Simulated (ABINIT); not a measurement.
Ac:

```
Ac
1.0
     0.00000    2.65550    2.65550
     2.65550    0.00000    2.65550
     2.65550    2.65550    0.00000
Ac
1
Direct
  0.00000 0.00000 0.00000
```

Base run:

```yaml
Program: ABINIT 10.8.3 (patched build)
Functional: LDA
Potentials_or_basis: PseudoDojo NC SR LDA v0.4.1 standard with unnamed-code NC actinides
Cutoff: 1524 eV
k_mesh: 10 × 10 × 10, with 4 shifts
Occupations: gaussian, width 0.2 eV
Spin: no spin polarisation
```

Its results: pressure 2.7 GPa.

Q: The run is repeated on the same cell with these changes: k mesh from 10 × 10 × 10, with 4 shifts to 7 × 7 × 7; occupations from gaussian, width 0.2 eV to fermi-dirac, width 0.05 eV. What comes out?

A: Pressure 2.1 GPa.

Run times: of two timed runs behind this, the shorter took 20 s of wall time and the longer 6.3 min, on 4 MPI ranks of Intel Xeon Platinum 8488C (Sapphire Rapids). The hosts were shared with other jobs, which can slow a run.
